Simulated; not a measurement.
Consider vertical energies of changing the electron count of C2H7BBrN, SMILES CCB(N)Br (unnamed code through its Python package).

The script, `c2h7bbrn_ip.py`:
```python
"""Vertical ionisation energy and electron affinity of C2H7BBrN."""

import dft

BASIS_SET = "def2-SVPD"
XC = "HF"


def single_point(molecule, charge=0, unpaired=0):
    calc = (
        molecule.calculation()
        .basis(gaussian=BASIS_SET)
        .functional(XC)
    )
    if charge:
        calc = calc.charge(charge)
    if unpaired:
        calc = calc.spin("collinear", total=unpaired)
    report = calc.run(threads=1).report
    if report["published_state_doubts"]:
        print("  doubts:", report["published_state_doubts"])
    return report["free_energy_ev"]


def main() -> None:
    geometry_ang = [
        ("C", (-1.5575, -0.0037, -0.122)),
        ("C", (-0.2387, -0.5455, -0.4586)),
        ("B", (0.9002, 0.499, -0.1453)),
        ("N", (2.0563, 0.1833, 0.9183)),
        ("Br", (1.062, 2.2107, -1.1646)),
        ("H", (-1.8043, 0.9583, -0.7542)),
        ("H", (-2.3628, -0.7117, -0.3501)),
        ("H", (-1.631, 0.3283, 0.9358)),
        ("H", (-0.1846, -0.7926, -1.4924)),
        ("H", (-0.0798, -1.4644, 0.1643)),
        ("H", (1.4662, 0.0039, 1.8413)),
        ("H", (2.451, -0.7207, 0.6615)),
    ]
    molecule = dft.Crystal.molecule()
    for symbol, xyz in geometry_ang:
        molecule = molecule.atom(symbol, xyz)

    # total-energy differences at one geometry
    parent = single_point(molecule, 0, 0)
    cation = single_point(molecule, 1, 1)
    print(f"E(N)   = {parent:.5f} eV")
    print(f"E(N-1) = {cation:.5f} eV  (1 unpaired)")
    print(f"vertical ionisation energy {cation - parent:.3f} eV")
    anion = single_point(molecule, -1, 1)
    print(f"E(N+1) = {anion:.5f} eV  (1 unpaired)")
    print(f"vertical electron affinity {parent - anion:.3f} eV" + ("" if anion < parent else " (unbound in this basis)"))
    print(f"fundamental gap IP - EA = {cation + anion - 2 * parent:.3f} eV")


if __name__ == "__main__":
    main()
```

What does it cost to change the electron count at this fixed geometry?

At this unrelaxed geometry removing an electron costs 8.67 eV and an added one is unbound in this basis (by 1.15 eV).

The output:

Output of `python c2h7bbrn_ip.py`:
```text
E(N)   = -74313.61406 eV
E(N-1) = -74304.94496 eV  (1 unpaired)
vertical ionisation energy 8.669 eV
E(N+1) = -74312.46662 eV  (1 unpaired)
vertical electron affinity -1.147 eV (unbound in this basis)
fundamental gap IP - EA = 9.817 eV
```

Reading the output:
- Total energies depend on the basis set; only differences at equal settings carry meaning.
- The geometry is a force-field or estimated start, not a minimum of this method, and the basis set is short of its limit. All parts are taken at fixed geometry, without zero-point energy. At an unrelaxed start these energies can be a whole eV from those at the minimum, and a small affinity can change sign.
- Hartree-Fock leaves correlation out, so bond, atomisation and ionisation energies come out well too low.
- A negative electron affinity means that the anion is unbound here; its size hangs on the basis and tends to about zero as the basis grows, and so does its part in any gap built on it.
- Hardware and time: 76 s on 1 thread of Arm Neoverse V2, on a shared host, peak memory 0.99 GiB.

(Lines on the test bed's own set-up are left out of the output.)
